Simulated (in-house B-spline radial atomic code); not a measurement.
# Ra³⁺ in a hard spherical wall, part 2 of 2

Aim: energy and levels of Ra³⁺ squeezed by an impenetrable sphere of shrinking radius. More than one configuration is followed.

Calculated with an in-house B-spline radial atomic code; non-relativistic r2SCAN, spin-polarised. Aim: energy and levels of Ra³⁺ squeezed by an impenetrable sphere of shrinking radius. More than one configuration is followed. Earlier steps stand in the parts before.

### 9 Wall at 5.74 bohr, configuration [Xe] 4f14 5d9 6s2 6p5 6f1

Settings of the run:

```ini
Z = 88
electrons = 85.0
configuration = [Xe] 4f14 5d9 6s2 6p5 6f1
hamiltonian = nr
method = r2scan
spin_polarised = True
wall_radius = 5.74
```

From the record:

```text
{
  "status": "converged",
  "scf [iteration, energy, orbital gradient]": [
    [1, -23093.3793465, 0.19],
    [2, -23093.3935676, 0.00356],
    [3, -23093.3936973, 0.00126],
    [4, -23093.3937037, 0.000599],
    [5, -23093.3937053, 5.83e-05],
    [6, -23093.3937054, 1.43e-05],
    [7, -23093.3937054, 4.45e-06],
    [8, -23093.3937054, 1.59e-06],
    [9, -23093.3937054, 1.63e-07]
  ],
  "energy [hartree]": {"total": -23093.3937054, "kinetic": 23089.2105582, "nuclear": -54712.9943188, "coulomb": 8934.83663411, "xc": -404.446578908},
  "orbitals [hartree, bohr; first row names the columns]": [
    ["name", "occ", "eps", "<r>"],
    ["1s up", 1.0, -3369.6944, 0.017192],
    ["1s down", 1.0, -3369.6924, 0.017192],
    ["2s up", 1.0, -580.46713, 0.072071],
    ["2s down", 1.0, -580.45562, 0.072071],
    ["2p up", 3.0, -560.42847, 0.060826],
    ["2p down", 3.0, -560.419, 0.060826],
    ["3s up", 1.0, -144.84949, 0.18003],
    ["3s down", 1.0, -144.84517, 0.18002],
    ["3p up", 3.0, -135.17841, 0.17101],
    ["3p down", 3.0, -135.17336, 0.171],
    ["3d up", 5.0, -117.14783, 0.14858],
    ["3d down", 5.0, -117.13937, 0.14858],
    ["4s up", 1.0, -36.377439, 0.38723],
    ["4s down", 1.0, -36.371806, 0.38724],
    ["4p up", 3.0, -31.96712, 0.38796],
    ["4p down", 3.0, -31.960044, 0.38797],
    ["4d up", 5.0, -23.792426, 0.38712],
    ["4d down", 5.0, -23.782488, 0.3871],
    ["5s up", 1.0, -8.5786137, 0.81756],
    ["5s down", 1.0, -8.521416, 0.81721],
    ["5p up", 3.0, -6.9346397, 0.85756],
    ["5p down", 3.0, -6.8767395, 0.85724],
    ["4f up", 7.0, -12.596016, 0.38048],
    ["4f down", 7.0, -12.584209, 0.38032],
    ["5d up", 5.0, -4.1058124, 0.97044],
    ["5d down", 4.0, -4.0474613, 0.97033],
    ["6s up", 1.0, -2.0890233, 1.7874],
    ["6s down", 1.0, -2.0418525, 1.7956],
    ["6p up", 3.0, -1.612327, 1.9714],
    ["6p down", 2.0, -1.5665451, 1.9741],
    ["6f up", 1.0, -0.2503252, 3.3965]
  ],
  "sum_r [bohr^k]": {"-1": 621.7386, "1": 48.069, "2": 63.54316},
  "energy_minus_base [hartree]": 3.68795111
}
```

Wall time 0.13 s (1 thread, shared host).

### 10 Wall at 3.28 bohr, configuration [Xe] 4f14 5d9 6s2 6p5 6f1

Changes to the settings of step 9:

```diff
@@ -6,2 +6,2 @@
 spin_polarised = True
-wall_radius = 5.74
+wall_radius = 3.28
```

From the record:

```text
{
  "status": "converged",
  "scf [iteration, energy, orbital gradient]": [
    [1, -23091.64587, 0.19],
    [2, -23091.659849, 0.00347],
    [3, -23091.6599217, 0.00127],
    [4, -23091.6599249, 0.000636],
    [5, -23091.6599257, 2.84e-05],
    [6, -23091.6599257, 8.72e-06],
    [7, -23091.6599257, 4.09e-06],
    [8, -23091.6599257, 4.53e-07]
  ],
  "energy [hartree]": {"total": -23091.6599257, "kinetic": 23096.4040662, "nuclear": -54753.6336093, "coulomb": 8970.69822525, "xc": -405.128607951},
  "orbitals [hartree, bohr; first row names the columns]": [
    ["name", "occ", "eps", "<r>"],
    ["1s up", 1.0, -3369.2338, 0.017192],
    ["1s down", 1.0, -3369.2316, 0.017192],
    ["2s up", 1.0, -580.00719, 0.072071],
    ["2s down", 1.0, -579.99567, 0.072071],
    ["2p up", 3.0, -559.96911, 0.060826],
    ["2p down", 3.0, -559.95956, 0.060825],
    ["3s up", 1.0, -144.39284, 0.18003],
    ["3s down", 1.0, -144.38436, 0.18002],
    ["3p up", 3.0, -134.72117, 0.17101],
    ["3p down", 3.0, -134.71235, 0.171],
    ["3d up", 5.0, -116.68918, 0.14859],
    ["3d down", 5.0, -116.67808, 0.14858],
    ["4s up", 1.0, -35.933512, 0.38729],
    ["4s down", 1.0, -35.927095, 0.38731],
    ["4p up", 3.0, -31.523419, 0.38803],
    ["4p down", 3.0, -31.515354, 0.38804],
    ["4d up", 5.0, -23.349075, 0.38723],
    ["4d down", 5.0, -23.337605, 0.38721],
    ["5s up", 1.0, -8.1804769, 0.81944],
    ["5s down", 1.0, -8.1119868, 0.81916],
    ["5p up", 3.0, -6.5418359, 0.86031],
    ["5p down", 3.0, -6.4724861, 0.86023],
    ["4f up", 7.0, -12.152628, 0.38075],
    ["4f down", 7.0, -12.137818, 0.38057],
    ["5d up", 5.0, -3.7288122, 0.97753],
    ["5d down", 4.0, -3.6595932, 0.97829],
    ["6s up", 1.0, -1.7798609, 1.7272],
    ["6s down", 1.0, -1.7272899, 1.7234],
    ["6p up", 3.0, -1.2738623, 1.8222],
    ["6p down", 2.0, -1.2147504, 1.8149],
    ["6f up", 1.0, 0.98741766, 1.9196]
  ],
  "sum_r [bohr^k]": {"-1": 622.2004, "1": 45.78732, "2": 51.08442},
  "energy_minus_base [hartree]": 5.42173077
}
```

It took 0.11 s on 1 thread, shared host.

### 11 Wall at 1.27 bohr, configuration [Xe] 4f14 5d9 6s2 6p5 6f1

Changes to the settings of step 10:

```diff
@@ -6,2 +6,2 @@
 spin_polarised = True
-wall_radius = 3.28
+wall_radius = 1.27
```

From the record:

```text
{
  "status": "converged",
  "scf [iteration, energy, orbital gradient]": [
    [1, -22922.4039046, 0.2],
    [2, -22922.4234995, 0.00279],
    [3, -22922.4235102, 0.00151],
    [4, -22922.4235125, 0.00079],
    [5, -22922.4235133, 4.18e-05],
    [6, -22922.4235133, 4.66e-06],
    [7, -22922.4235133, 2.19e-06],
    [8, -22922.4235133, 2.43e-07]
  ],
  "energy [hartree]": {"total": -22922.4235133, "kinetic": 23627.4606635, "nuclear": -55778.6998633, "coulomb": 9650.48041008, "xc": -421.664723602},
  "orbitals [hartree, bohr; first row names the columns]": [
    ["name", "occ", "eps", "<r>"],
    ["1s up", 1.0, -3357.8538, 0.017193],
    ["1s down", 1.0, -3357.8309, 0.017193],
    ["2s up", 1.0, -569.38327, 0.072107],
    ["2s down", 1.0, -569.35834, 0.072105],
    ["2p up", 3.0, -549.22123, 0.06086],
    ["2p down", 3.0, -549.19099, 0.06086],
    ["3s up", 1.0, -134.71382, 0.18042],
    ["3s down", 1.0, -134.66095, 0.1804],
    ["3p up", 3.0, -124.9867, 0.17142],
    ["3p down", 3.0, -124.9313, 0.17141],
    ["3d up", 5.0, -106.80702, 0.14904],
    ["3d down", 5.0, -106.75451, 0.14903],
    ["4s up", 1.0, -27.466983, 0.39326],
    ["4s down", 1.0, -27.437071, 0.39314],
    ["4p up", 3.0, -23.074311, 0.39523],
    ["4p down", 3.0, -23.03794, 0.3951],
    ["4d up", 5.0, -14.921922, 0.39786],
    ["4d down", 5.0, -14.875439, 0.39769],
    ["5s up", 1.0, -1.2143299, 0.74935],
    ["5s down", 1.0, -1.1396479, 0.74984],
    ["5p up", 3.0, 0.6307811, 0.75777],
    ["5p down", 3.0, 0.70707451, 0.75812],
    ["4f up", 7.0, -3.7504044, 0.40117],
    ["4f down", 7.0, -3.6898683, 0.40091],
    ["5d up", 5.0, 4.0520393, 0.76843],
    ["5d down", 4.0, 4.1332655, 0.7685],
    ["6s up", 1.0, 16.617563, 0.77377],
    ["6s down", 1.0, 16.815661, 0.77265],
    ["6p up", 3.0, 18.310733, 0.76433],
    ["6p down", 2.0, 18.511309, 0.76339],
    ["6f up", 1.0, 24.973577, 0.71151]
  ],
  "sum_r [bohr^k]": {"-1": 633.8489, "1": 35.21382, "2": 22.68865},
  "energy_minus_base [hartree]": 174.658143
}
```

Wall time 0.1 s (1 thread, shared host).

### 12 Results against the radius

What follows sums up all 2 parts.

| configuration | radius (bohr) | energy above the free system (eV) | highest level (eV) |
| --- | --- | --- | --- |
| [Xe] 4f14 5d10 6s2 6p5 | 5.74 | 0.0412 | -38.189 (6p down) |
| [Xe] 4f14 5d10 6s2 6p5 | 3.28 | 21.583 | -30.855 (6p down) |
| [Xe] 4f14 5d10 6s2 6p5 | 1.27 | 4184.17 | 502.64 (6p down) |
| [Kr] 4d10 4f14 5s2 5p5 5d10 6s2 6p5 6d1 | 5.74 | 159.62 | -23.263 (6d up) |
| [Kr] 4d10 4f14 5s2 5p5 5d10 6s2 6p5 6d1 | 3.28 | 186.73 | -10.507 (6d up) |
| [Kr] 4d10 4f14 5s2 5p5 5d10 6s2 6p5 6d1 | 1.27 | 4747.68 | 580.50 (6d up) |
| [Xe] 4f14 5d9 6s2 6p5 6f1 | 5.74 | 100.35 | -6.812 (6f up) |
| [Xe] 4f14 5d9 6s2 6p5 6f1 | 3.28 | 147.53 | 26.869 (6f up) |
| [Xe] 4f14 5d9 6s2 6p5 6f1 | 1.27 | 4752.69 | 679.57 (6f up) |

What this shows: For [Xe] 4f14 5d10 6s2 6p5 the energy above the free reference is 0.0412 eV at 5.74 bohr and 4184.17 eV at 1.27 bohr. Its highest level passes zero between 3.28 and 1.27 bohr; in smaller spheres the level is positive, pushed up by confinement, and the wall keeps the electron in. Of [Xe] 4f14 5d10 6s2 6p5 and [Kr] 4d10 4f14 5s2 5p5 5d10 6s2 6p5 6d1, the first stays lower at every radius that both share. At 1.27 bohr the lowest of all 3 is [Xe] 4f14 5d10 6s2 6p5. A hard wall is a crude model of an atom's surroundings.
